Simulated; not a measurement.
# Zn3Ge: one candidate structure, part 2 of 2

Aim: relax Zn3Ge from this start, Ni3Sn (D0_19) type (P6_3/mmc, No. 194), and see where it ends.

DFT PBE, scalar-relativistic, plane waves, PAW. Earlier steps stand in the parts before.

## Step 4: Full relaxation

File input.yaml:

```yaml
crystal:
  lattice:
    - [5.7501679414, 0.0, 0.0]
    - [-2.8750839707, 4.9797915133, 0.0]
    - [0.0, 0.0, 4.6614680305]
  atoms:
    - { symbol: Zn, position: [0.8356924309, 0.6713848618, 0.25] }
    - { symbol: Zn, position: [0.1643075691, 0.8356924309, 0.75] }
    - { symbol: Zn, position: [0.3286151382, 0.1643075691, 0.25] }
    - { symbol: Zn, position: [0.1643075691, 0.3286151382, 0.75] }
    - { symbol: Zn, position: [0.8356924309, 0.1643075691, 0.25] }
    - { symbol: Zn, position: [0.6713848618, 0.8356924309, 0.75] }
    - { symbol: Ge, position: [0.3333333333, 0.6666666667, 0.25] }
    - { symbol: Ge, position: [0.6666666667, 0.3333333333, 0.75] }
basis:
  ecutwfc: 420
kpoints:
  mp_grid: { grid: [12, 12, 8] }
hamiltonian:
  xc: pbe
scf:
  occupations: { method: gaussian, width: 0.1 }
output:
  forces: true
  stress: true
  eigenvalues: true
relax:
  adjacent_minimum: "off"
  f_tol: 0.01
  max_steps: 80
  cell: { stress_tol: 0.05 }
```

Run with:

```bash
$ dft run input.yaml --threads 1 --pin off --max-ram 2560MiB --backend cpu --events-out ev --progress --plain --runs-dir out
```

The program printed:

```text
Warning: RAYON_NUM_THREADS=1 ignored (pool sized by the plan → 1); use --threads N
Engine: dft, aarch64-unknown-linux-gnu
Pseudopotentials: kind: paw
Pseudopotential: Zn, paw, valence charge 12, recommended cutoff 420 eV (normal), Zn.paw
Pseudopotential: Ge, paw, valence charge 14, recommended cutoff 420 eV (normal), Ge.paw
Functional definition: PBE
  parameter kappa = 0.804
  parameter beta = 0.06672455060314922
  exchange = pbe_x(kappa = kappa, mu = beta*pi^2/3)
  correlation = pbe_c(beta = beta)
Crystal: 8 atoms, lattice volume = 133.479 Å³
Basis set: ecut = 420 eV, 2667 PW (Γ), exchange–correlation on 80×80×64 points (8 copies of the dense FFT grid, shifted against one another)
Bands: 60, of which v1, the nominal top of the filled ones, is band 50 counted from 1 (49 counted from 0)
Symmetry: 24 space group operations
Space group: P63/mmc (ITA 194), of the structure as read, at distance tolerance 5.1e-5 Å
k-points: 95 of 1152
Non-local potential: Zn, projectors of the file, l = 0: 2, l = 1: 2, l = 2: 3, l = 3: 1
Non-local potential: Ge, projectors of the file, l = 0: 2, l = 1: 2, l = 2: 3, l = 3: 1
PAW form: soft (Blöchl's): semilocal exchange-correlation on the pseudo side does not see the compensation charge
PAW one-centre angular grid: Zn, 590 points (default); XC on 64 Gauss nodes
PAW one-centre angular grid: Ge, 590 points (default); XC on 64 Gauss nodes
Initial density: superposition of atomic densities (neutral atoms: chi_scale 0, normalization atom), corrected by the library's trained network
Initial wavefunctions: pseudopotential atomic-orbital guess
Functional: x = pbe(κ = 0.804, μ = 0.2195149727645171), c = pbe(β = 0.06672455060314922)
SCF iter   1: F=—  HF=-28502.973643 eV  |F-HF|=—  |Δ(HF+E_count)|=         —  Δρ=1.40e-3  dr2=1.60e-3  ethr=1.77e-3  ⟨swp⟩=7.9  Hψ=24308  notcnv=0  defer=26
preconditioner: auto → Kerker (q_TF=auto, 2.600 Å⁻¹)  [metal: Δε(μ)=0.015 eV  Ē_g=13.501 eV  σ=0.100 eV  W_gap=0.09  n_scr=44 (ndim 8)  ℏωp=32.1 eV  f_vac=0.000  D(μ)=2.11/eV (n_scr^D=8)]
SCF iter   2: F=—  HF=-28502.973222 eV  |F-HF|=—  |Δ(HF+E_count)|=   4.21e-4  Δρ=6.02e-4  dr2=4.12e-4  ethr=1.60e-6  ⟨swp⟩=2.0  Hψ=11279  notcnv=0  defer=36
SCF iter   3: F=—  HF=-28502.973351 eV  |F-HF|=—  |Δ(HF+E_count)|=   1.29e-4  Δρ=4.22e-4  dr2=1.83e-4  ethr=4.12e-7  ⟨swp⟩=2.5  Hψ=11039  notcnv=0  defer=36
SCF iter   4: F=—  HF=-28502.973385 eV  |F-HF|=—  |Δ(HF+E_count)|=   3.45e-5  Δρ=1.06e-4  dr2=1.63e-5  ethr=1.83e-7  ⟨swp⟩=2.0  Hψ=9145  notcnv=0  defer=36
SCF iter   5: F=—  HF=-28502.973440 eV  |F-HF|=—  |Δ(HF+E_count)|=   5.41e-5  Δρ=3.86e-5  dr2=2.69e-6  ethr=1.63e-8  ⟨swp⟩=2.0  Hψ=10143  notcnv=0  defer=36
SCF iter   6: F=—  HF=-28502.973439 eV  |F-HF|=—  |Δ(HF+E_count)|=   8.27e-7  Δρ=1.54e-5  dr2=2.56e-7  ethr=2.69e-9  ⟨swp⟩=2.1  Hψ=10033  notcnv=0  defer=36
SCF iter   7: F=-28502.973439 eV  HF=-28502.973439 eV  |F-HF|=1.51e-9  |Δ(HF+E_count)|=   6.51e-8  Δρ=5.72e-6  dr2=3.10e-8  ethr=1.00e-10  ⟨swp⟩=8.0  Hψ=24787  notcnv=0
SCF 1 converged in 7 iterations: F = -28502.973439 eV  dr2 = 3.10e-8
relax step   1: F+E_penalty+E_count = -28502.97343875 eV  Δ(F+E_penalty+E_count) = +0.000e0 eV  max|allowed force component| = 2.437e-2 eV/Å  Δτ_max = 0.0000 Å  P = -0.351 GPa  Ω = 133.479 Å³  (7 SCF iters, dr2 threshold 1.00e-7 eV, accepted)
Crystal: 8 atoms, lattice volume = 132.618 Å³
Basis set: ecut = 420 eV, 2655 PW (Γ), exchange–correlation on 80×80×64 points (8 copies of the dense FFT grid, shifted against one another)
Initial density: handed on by an earlier stage of this run
Initial wavefunctions: those handed on with the density
iter 1 solved again at ethr=5.43e-7 eV; its pass at ethr=3.10e-3 eV (dr2=5.43e-4 eV) is discarded
SCF iter   1: F=—  HF=-28502.983882 eV  |F-HF|=—  |Δ(HF+E_count)|=         —  Δρ=6.50e-4  dr2=5.85e-4  ethr=5.43e-7  ⟨swp⟩=2.1  Hψ=28460  notcnv=0
preconditioner: auto → Kerker (q_TF=auto, 2.603 Å⁻¹)  [metal: Δε(μ)=0.031 eV  Ē_g=13.517 eV  σ=0.100 eV  W_gap=0.18  n_scr=44 (ndim 8)  ℏωp=32.2 eV  f_vac=0.000  D(μ)=2.05/eV (n_scr^D=8)]
SCF iter   2: F=—  HF=-28502.983848 eV  |F-HF|=—  |Δ(HF+E_count)|=   3.37e-5  Δρ=3.54e-4  dr2=1.96e-4  ethr=5.43e-7  ⟨swp⟩=2.0  Hψ=8305  notcnv=0
SCF iter   3: F=—  HF=-28502.983824 eV  |F-HF|=—  |Δ(HF+E_count)|=   2.38e-5  Δρ=2.58e-4  dr2=8.86e-5  ethr=1.96e-7  ⟨swp⟩=2.0  Hψ=8586  notcnv=0
SCF iter   4: F=—  HF=-28502.983797 eV  |F-HF|=—  |Δ(HF+E_count)|=   2.72e-5  Δρ=6.17e-5  dr2=2.86e-6  ethr=8.86e-8  ⟨swp⟩=2.0  Hψ=9326  notcnv=0
SCF iter   5: F=-28502.983797 eV  HF=-28502.983797 eV  |F-HF|=3.75e-8  |Δ(HF+E_count)|=   3.71e-7  Δρ=9.35e-6  dr2=1.27e-7  ethr=8.00e-10  ⟨swp⟩=5.8  Hψ=24143  notcnv=0
SCF 2 converged in 5 iterations: F = -28502.983797 eV  dr2 = 1.27e-7
relax step   2: F+E_penalty+E_count = -28502.98379711 eV  Δ(F+E_penalty+E_count) = -1.036e-2 eV  max|allowed force component| = 6.698e-3 eV/Å  Δτ_max = 0.0019 Å  P = +0.049 GPa  Ω = 132.618 Å³  energy of the carried Pulay correction = +5.095e-4 eV  (5 SCF iters, dr2 threshold 8.00e-7 eV, accepted)
Crystal: 8 atoms, lattice volume = 133.118 Å³
Basis set: ecut = 420 eV, 2631 PW (Γ), exchange–correlation on 80×80×64 points (8 copies of the dense FFT grid, shifted against one another)
iter 1 solved again at ethr=6.85e-7 eV; its pass at ethr=3.10e-3 eV (dr2=6.85e-4 eV) is discarded
SCF iter   1: F=—  HF=-28502.986929 eV  |F-HF|=—  |Δ(HF+E_count)|=         —  Δρ=6.48e-4  dr2=6.50e-4  ethr=6.85e-7  ⟨swp⟩=2.3  Hψ=30016  notcnv=0
preconditioner: auto → Kerker (q_TF=auto, 2.601 Å⁻¹)  [metal: Δε(μ)=0.031 eV  Ē_g=13.507 eV  σ=0.100 eV  W_gap=0.17  n_scr=44 (ndim 8)  ℏωp=32.2 eV  f_vac=0.000  D(μ)=2.24/eV (n_scr^D=8)]
SCF iter   2: F=—  HF=-28502.986908 eV  |F-HF|=—  |Δ(HF+E_count)|=   2.15e-5  Δρ=4.37e-4  dr2=3.12e-4  ethr=6.50e-7  ⟨swp⟩=1.0  Hψ=5700  notcnv=0
SCF iter   3: F=—  HF=-28502.986879 eV  |F-HF|=—  |Δ(HF+E_count)|=   2.83e-5  Δρ=2.21e-4  dr2=3.93e-5  ethr=3.12e-7  ⟨swp⟩=2.0  Hψ=9399  notcnv=0
SCF iter   4: F=—  HF=-28502.986849 eV  |F-HF|=—  |Δ(HF+E_count)|=   3.03e-5  Δρ=5.07e-5  dr2=1.70e-6  ethr=3.93e-8  ⟨swp⟩=2.0  Hψ=9429  notcnv=0
SCF iter   5: F=-28502.986849 eV  HF=-28502.986849 eV  |F-HF|=1.31e-7  |Δ(HF+E_count)|=   1.62e-7  Δρ=1.02e-5  dr2=1.20e-7  ethr=8.00e-10  ⟨swp⟩=6.1  Hψ=24918  notcnv=0
SCF 3 converged in 5 iterations: F = -28502.986849 eV  dr2 = 1.20e-7
relax step   3: F+E_penalty+E_count = -28502.98684908 eV  Δ(F+E_penalty+E_count) = -3.052e-3 eV  max|allowed force component| = 5.460e-3 eV/Å  Δτ_max = 0.0014 Å  P = -0.191 GPa  Ω = 133.118 Å³  energy of the carried Pulay correction = +2.136e-4 eV  (5 SCF iters, dr2 threshold 8.00e-7 eV, accepted)
Crystal: 8 atoms, lattice volume = 132.568 Å³
iter 1 solved again at ethr=1.95e-7 eV; its pass at ethr=3.10e-3 eV (dr2=1.95e-4 eV) is discarded
SCF iter   1: F=—  HF=-28502.987377 eV  |F-HF|=—  |Δ(HF+E_count)|=         —  Δρ=2.67e-4  dr2=9.48e-5  ethr=1.95e-7  ⟨swp⟩=2.0  Hψ=24644  notcnv=0
preconditioner: auto → Kerker (q_TF=auto, 2.603 Å⁻¹)  [metal: Δε(μ)=0.019 eV  Ē_g=13.518 eV  σ=0.100 eV  W_gap=0.10  n_scr=44 (ndim 8)  ℏωp=32.3 eV  f_vac=0.000  D(μ)=2.21/eV (n_scr^D=8)]
SCF iter   2: F=—  HF=-28502.987402 eV  |F-HF|=—  |Δ(HF+E_count)|=   2.58e-5  Δρ=9.00e-5  dr2=1.83e-5  ethr=9.48e-8  ⟨swp⟩=2.0  Hψ=8572  notcnv=0
SCF iter   3: F=—  HF=-28502.987397 eV  |F-HF|=—  |Δ(HF+E_count)|=   5.41e-6  Δρ=7.35e-5  dr2=1.14e-5  ethr=1.83e-8  ⟨swp⟩=2.0  Hψ=8594  notcnv=0
SCF iter   4: F=—  HF=-28502.987394 eV  |F-HF|=—  |Δ(HF+E_count)|=   2.84e-6  Δρ=2.59e-5  dr2=4.67e-7  ethr=1.14e-8  ⟨swp⟩=2.0  Hψ=9210  notcnv=0
SCF iter   5: F=-28502.987394 eV  HF=-28502.987394 eV  |F-HF|=1.21e-7  |Δ(HF+E_count)|=   2.52e-7  Δρ=7.13e-6  dr2=7.45e-8  ethr=1.37e-10  ⟨swp⟩=5.7  Hψ=22598  notcnv=0
SCF 4 converged in 5 iterations: F = -28502.987394 eV  dr2 = 7.45e-8
relax step   4: F+E_penalty+E_count = -28502.98739421 eV  Δ(F+E_penalty+E_count) = -5.451e-4 eV  max|allowed force component| = 5.588e-3 eV/Å  Δτ_max = 0.0022 Å  P = +0.075 GPa  Ω = 132.568 Å³  energy of the carried Pulay correction = +5.395e-4 eV  (5 SCF iters, dr2 threshold 1.37e-7 eV, accepted)
Crystal: 8 atoms, lattice volume = 132.731 Å³
iter 1 solved again at ethr=2.80e-8 eV; its pass at ethr=3.10e-3 eV (dr2=2.80e-5 eV) is discarded
SCF iter   1: F=—  HF=-28502.987318 eV  |F-HF|=—  |Δ(HF+E_count)|=         —  Δρ=1.08e-4  dr2=1.95e-5  ethr=2.80e-8  ⟨swp⟩=3.8  Hψ=27976  notcnv=0
preconditioner: auto → Kerker (q_TF=auto, 2.603 Å⁻¹)  [metal: Δε(μ)=0.020 eV  Ē_g=13.517 eV  σ=0.100 eV  W_gap=0.11  n_scr=44 (ndim 8)  ℏωp=32.2 eV  f_vac=0.000  D(μ)=2.22/eV (n_scr^D=8)]
SCF iter   2: F=—  HF=-28502.987360 eV  |F-HF|=—  |Δ(HF+E_count)|=   4.10e-5  Δρ=5.21e-5  dr2=6.14e-6  ethr=1.95e-8  ⟨swp⟩=2.8  Hψ=9895  notcnv=0
SCF iter   3: F=—  HF=-28502.987359 eV  |F-HF|=—  |Δ(HF+E_count)|=   9.80e-7  Δρ=3.70e-5  dr2=2.54e-6  ethr=6.14e-9  ⟨swp⟩=2.0  Hψ=8726  notcnv=0
SCF iter   4: F=—  HF=-28502.987358 eV  |F-HF|=—  |Δ(HF+E_count)|=   6.71e-7  Δρ=1.17e-5  dr2=1.20e-7  ethr=2.54e-9  ⟨swp⟩=2.0  Hψ=9317  notcnv=0
SCF iter   5: F=-28502.987358 eV  HF=-28502.987358 eV  |F-HF|=2.12e-8  |Δ(HF+E_count)|=   6.86e-9  Δρ=3.18e-6  dr2=1.53e-8  ethr=2.04e-11  ⟨swp⟩=3.9  Hψ=24448  notcnv=0
SCF 5 converged in 5 iterations: F = -28502.987358 eV  dr2 = 1.53e-8
relax step   5: F+E_penalty+E_count = -28502.98735785 eV  Δ(F+E_penalty+E_count) = +3.636e-5 eV  max|allowed force component| = 3.448e-3 eV/Å  Δτ_max = 0.0018 Å  P = -0.006 GPa  Ω = 132.731 Å³  energy of the carried Pulay correction = +4.424e-4 eV  (5 SCF iters, dr2 threshold 2.04e-8 eV, accepted)
Initial wavefunctions: pseudopotential atomic-orbital guess (no wavefunctions were taken with the density)
iter 1 solved again at ethr=3.43e-8 eV; its pass at ethr=3.10e-3 eV (dr2=3.43e-5 eV) is discarded
SCF iter   1: F=—  HF=-28502.986079 eV  |F-HF|=—  |Δ(HF+E_count)|=         —  Δρ=3.49e-4  dr2=3.52e-6  ethr=3.43e-8  ⟨swp⟩=3.0  Hψ=37139  notcnv=0
preconditioner: auto → Kerker (q_TF=auto, 2.603 Å⁻¹)  [metal: Δε(μ)=0.020 eV  Ē_g=13.516 eV  σ=0.100 eV  W_gap=0.11  n_scr=44 (ndim 8)  ℏωp=32.2 eV  f_vac=0.000  D(μ)=2.22/eV (n_scr^D=8)]
SCF iter   2: F=—  HF=-28502.986733 eV  |F-HF|=—  |Δ(HF+E_count)|=   6.54e-4  Δρ=1.78e-4  dr2=1.19e-6  ethr=3.52e-9  ⟨swp⟩=2.1  Hψ=9540  notcnv=0
SCF iter   3: F=—  HF=-28502.986894 eV  |F-HF|=—  |Δ(HF+E_count)|=   1.62e-4  Δρ=2.60e-5  dr2=1.97e-7  ethr=1.19e-9  ⟨swp⟩=2.0  Hψ=9197  notcnv=0
SCF iter   4: F=—  HF=-28502.986896 eV  |F-HF|=—  |Δ(HF+E_count)|=   1.75e-6  Δρ=2.05e-6  dr2=2.60e-9  ethr=1.97e-10  ⟨swp⟩=2.0  Hψ=9379  notcnv=0
SCF iter   5: F=—  HF=-28502.986896 eV  |F-HF|=—  |Δ(HF+E_count)|=   1.06e-8  Δρ=8.74e-7  dr2=3.92e-10  ethr=2.60e-12  ⟨swp⟩=2.3  Hψ=10220  notcnv=0
SCF iter   6: F=—  HF=-28502.986896 eV  |F-HF|=—  |Δ(HF+E_count)|=   1.59e-9  Δρ=3.97e-7  dr2=1.36e-10  ethr=1.00e-12  ⟨swp⟩=4.4  Hψ=20913  notcnv=0
SCF iter   7: F=-28502.986896 eV  HF=-28502.986896 eV  |F-HF|=2.91e-11  |Δ(HF+E_count)|=  7.28e-11  Δρ=1.14e-7  dr2=1.41e-11  ethr=1.00e-12  ⟨swp⟩=4.1  Hψ=20429  notcnv=0
SCF 6 converged in 7 iterations: F = -28502.986896 eV  dr2 = 1.41e-11
relax step   6: F+E_penalty+E_count = -28502.98689620 eV  Δ(F+E_penalty+E_count) = +4.616e-4 eV  max|allowed force component| = 3.414e-3 eV/Å  Δτ_max = 0.0000 Å  P = -0.005 GPa  Ω = 132.731 Å³  stress off target by 6.01e-3 GPa  SCF on the basis re-selected at this cell (its energy is not comparable with the rows above)  (7 SCF iters)
basis re-selected at this cell: Δ(F+E_penalty+E_count) = +4.616e-4 eV, ΔP = +0.001 GPa vs the last step (what re-selecting the basis moved, of the pressure what is left beyond the Pulay correction that the steps carried, after the strain that the cell walked since its last selection, with what the two solves' SCF thresholds leave and, on support functions, any second-order correction that the steps lacked; it is no measure of the basis error at this ecutwfc). This SCF's stress stands 6.01e-3 GPa from its target on what of the cell is left free (relax.cell.stress_tol is 5.00e-2 GPa) and its largest allowed force component is 3.41e-3 eV/Å (relax.f_tol is 1.00e-2 eV/Å): within both
SCF converged after 7 iterations
Free energy (F): -28502.986896 eV
Harris-Foulkes:  -28502.986896 eV  (|F-HF|=2.91e-11)
Internal energy: -28502.975808 eV  (E = F + TS)
E sigma→0 (E₀):  -28502.981352 eV
Entropy (-TS):   -0.011088 eV (-1.386 meV/atom)
Fermi energy:    10.747783 eV
--- Per-component energies (eV) ---
  E_band       = 40.404520
  E_kinetic    = 1004.783812
  E_local      = -13611.217145  (includes V_loc(G=0)·N_el)
  E_nonlocal   = 4501.135301
  E_hartree    = 5780.909068
  E_xc         = -975.058889
  E_vxc        = -441.408495  (∫ρ·V_xc dr)
  E_paw        = -14988.037238  (= ΣΔE_a)
  E_vpaw       = -2974.704899  (= ΣTr[D̂ρ^β])
  E_aug_tail   = -0.001822  (compensation charges beyond the density's cutoff)
  E_ewald      = -10215.488895
  E_smearing   = -0.011088  (= −TS)
  E_closure    = -0.000000  (closes the sum)
  Σ components = -28502.986896   (vs F -28502.986896, Δ=0.00e0)
--- Forces (eV/Å), atoms counted from 1 ---
  atom   1  Zn     0.00000000    -0.00341430     0.00000000
  atom   2  Zn     0.00295687    -0.00170715     0.00000000
  atom   3  Zn     0.00295687     0.00170715     0.00000000
  atom   4  Zn    -0.00000000     0.00341430     0.00000000
  atom   5  Zn    -0.00295687     0.00170715     0.00000000
  atom   6  Zn    -0.00295687    -0.00170715     0.00000000
  atom   7  Ge    -0.00000000     0.00000000     0.00000000
  atom   8  Ge     0.00000000    -0.00000000     0.00000000
  max |Σ_I F_I| component: 2.39e-17 eV/Å
--- Stress (GPa, compression-positive) ---
       -0.006012       0.000000       0.000000
        0.000000      -0.006012      -0.000000
       -0.000000      -0.000000      -0.002380
  P = ⅓ Tr σ = -0.0048 GPa (-0.048 kbar)
--- Band table (eV; the first three rows and the last of 95) ---
  k-point 0: bands = ["-13.9933", "-13.9899", "-13.9894", "-13.9894", "-13.9879", "-13.9879", "-13.9874", "-13.9874", "-13.9848", "-13.9848", "-0.7407", "1.5119", "2.7168", "2.7437", "2.7919", "2.8617", "2.8617", "2.9090", "2.9090", "3.0533", "3.0533", "3.1999", "3.2478", "3.2478", "3.2519", "3.2543", "3.3173", "3.3173", "3.4214", "3.4214", "3.4863", "3.4863", "3.5718", "3.5718", "3.5818", "3.5818", "3.6165", "3.6165", "3.7506", "3.7696", "3.8039", "4.7347", "6.2764", "6.4900", "6.4900", "6.7825", "7.1546", "7.1546", "8.0021", "11.2735", "11.4480", "12.1575", "12.1575", "12.7928", "13.6161", "13.6161", "14.0310", "14.0310", "14.7716", "15.3408"]
  k-point 1: bands = ["-13.9931", "-13.9899", "-13.9898", "-13.9898", "-13.9882", "-13.9882", "-13.9869", "-13.9869", "-13.9847", "-13.9847", "-0.6457", "1.4775", "2.6984", "2.7686", "2.8043", "2.8726", "2.8726", "2.8943", "2.8943", "3.0635", "3.0635", "3.1181", "3.1859", "3.1859", "3.2190", "3.3536", "3.3536", "3.3664", "3.4493", "3.4493", "3.4833", "3.4833", "3.5408", "3.5408", "3.5699", "3.5699", "3.6816", "3.6816", "3.7248", "3.7738", "3.8028", "4.5617", "6.1120", "6.4112", "6.5720", "6.5720", "7.2023", "7.2023", "9.1636", "9.8978", "11.6344", "11.6344", "11.9585", "12.2853", "12.2853", "13.0099", "15.5755", "15.5755", "15.7334", "15.9040"]
  k-point 2: bands = ["-13.9923", "-13.9903", "-13.9903", "-13.9899", "-13.9889", "-13.9889", "-13.9861", "-13.9861", "-13.9845", "-13.9845", "-0.3674", "1.3540", "2.6385", "2.7333", "2.8779", "2.8779", "2.9023", "2.9023", "2.9146", "3.0235", "3.0643", "3.0643", "3.0823", "3.0823", "3.2739", "3.4201", "3.4349", "3.4349", "3.4577", "3.4577", "3.4937", "3.4937", "3.5314", "3.5314", "3.5666", "3.5666", "3.6595", "3.7503", "3.7503", "3.7786", "3.7997", "3.9764", "5.8325", "6.7786", "6.8126", "6.8126", "7.3373", "7.3373", "8.6777", "10.6472", "10.6928", "10.6928", "11.0248", "11.0248", "11.0917", "14.7826", "16.8024", "16.8024", "17.3061", "17.4494"]
  k-point 94: bands = ["-13.9904", "-13.9904", "-13.9887", "-13.9887", "-13.9873", "-13.9873", "-13.9871", "-13.9871", "-13.9859", "-13.9859", "1.2822", "1.2822", "2.7880", "2.7880", "2.9372", "2.9372", "3.0518", "3.0518", "3.0872", "3.0872", "3.0893", "3.0893", "3.0937", "3.0937", "3.1528", "3.1528", "3.1998", "3.1998", "3.3689", "3.3689", "3.3866", "3.3866", "3.4665", "3.4665", "3.4994", "3.4994", "3.5998", "3.5998", "3.7020", "3.7020", "3.7509", "3.7509", "4.6583", "4.6583", "4.6993", "4.6993", "9.7184", "9.7184", "10.1367", "10.1367", "10.9273", "10.9273", "15.2702", "15.2702", "15.6718", "15.6718", "16.0774", "16.0774", "16.2794", "16.2794"]
--- Relaxed structure (5 steps of the walk, 5 accepted, 1 SCFs on fresh bases) ---
  F+E_penalty+E_count = -28502.98689620 eV   max|allowed force component| = 3.414e-3 eV/Å   (the final SCF, on the basis selected at the relaxed cell)
  cell:  # Å, volume = 132.7312 Å³
    - [5.680431309351028, 5.7785420816285686e-33, 0.0]
    - [-2.840215654675514, 4.919397818350491, 0.0]
    - [0.0, 0.0, 4.749848114424887]
  atoms:
    - { symbol: Zn, position: [0.8359860598793375, 0.6719721197586751, 0.24999999999999997] }
    - { symbol: Zn, position: [0.1640139401206625, 0.8359860598793376, 0.7499999999999999] }
    - { symbol: Zn, position: [0.32802788024132484, 0.16401394012066242, 0.24999999999999997] }
    - { symbol: Zn, position: [0.16401394012066242, 0.32802788024132484, 0.7499999999999999] }
    - { symbol: Zn, position: [0.8359860598793377, 0.16401394012066242, 0.24999999999999997] }
    - { symbol: Zn, position: [0.6719721197586751, 0.8359860598793376, 0.7499999999999999] }
    - { symbol: Ge, position: [0.33333333333333326, 0.6666666666666666, 0.24999999999999997] }
    - { symbol: Ge, position: [0.6666666666666666, 0.33333333333333326, 0.7499999999999999] }
```

It took 4.5 min on 1 thread of Arm Neoverse V2, shared host; peak memory 0.77 GiB.

Relaxation path:

```csv
step,energy from step 1 (eV/cell),largest force component (eV/Å),pressure (GPa),volume (Å³)
1,0.0000,0.0244,-0.35,133.48
2,-0.0104,0.0067,0.05,132.62
3,-0.0134,0.0055,-0.19,133.12
4,-0.0140,0.0056,0.07,132.57
5,-0.0139,0.0034,-0.01,132.73
6,-0.0135,0.0034,0.00,132.73
```

Step 1 is the start. Step 6 repeats the geometry before it on a plane-wave basis chosen anew for that cell, so its energy need not be comparable with the rows above.

|  | before | after | change |
| --- | --- | --- | --- |
| a (Å) | 5.750 | 5.680 | -1.2 % |
| b (Å) | 5.750 | 5.680 | -1.2 % |
| c (Å) | 4.661 | 4.750 | +1.9 % |
| volume (Å³/atom) | 16.68 | 16.59 | -0.6 % |
| shortest distance (Å) | 2.834 | 2.795 | -1.4 % |
| space group (0.01 Å) | P6_3/mmc | P6_3/mmc | same |

The run keeps the 24 symmetry operations of the start, so it could not have lowered the symmetry.

## Step 5: Results

This closing draws on all 2 parts. Changes of volume or cell count from the first structure of part 1.

Formation energies count from the elements, computed with the same settings in runs not shown here.

| quantity | value |
| --- | --- |
| cell | a = 5.680 Å, b = 5.680 Å, c = 4.750 Å, α = 90.00°, β = 90.00°, γ = 120.00° |
| space group | P6_3/mmc (No. 194) |
| volume | 16.59 Å³/atom |
| gap on the mesh | none (metal) |
| formation energy from the elements | +0.145 eV/atom |

What this shows: The space group stayed P6_3/mmc, and from the first guess the volume went from 15.65 to 16.59 Å³/atom. The formation energy of +0.15 eV/atom is positive, so the elements lie lower than this structure; another structure of the compound can lie lower.
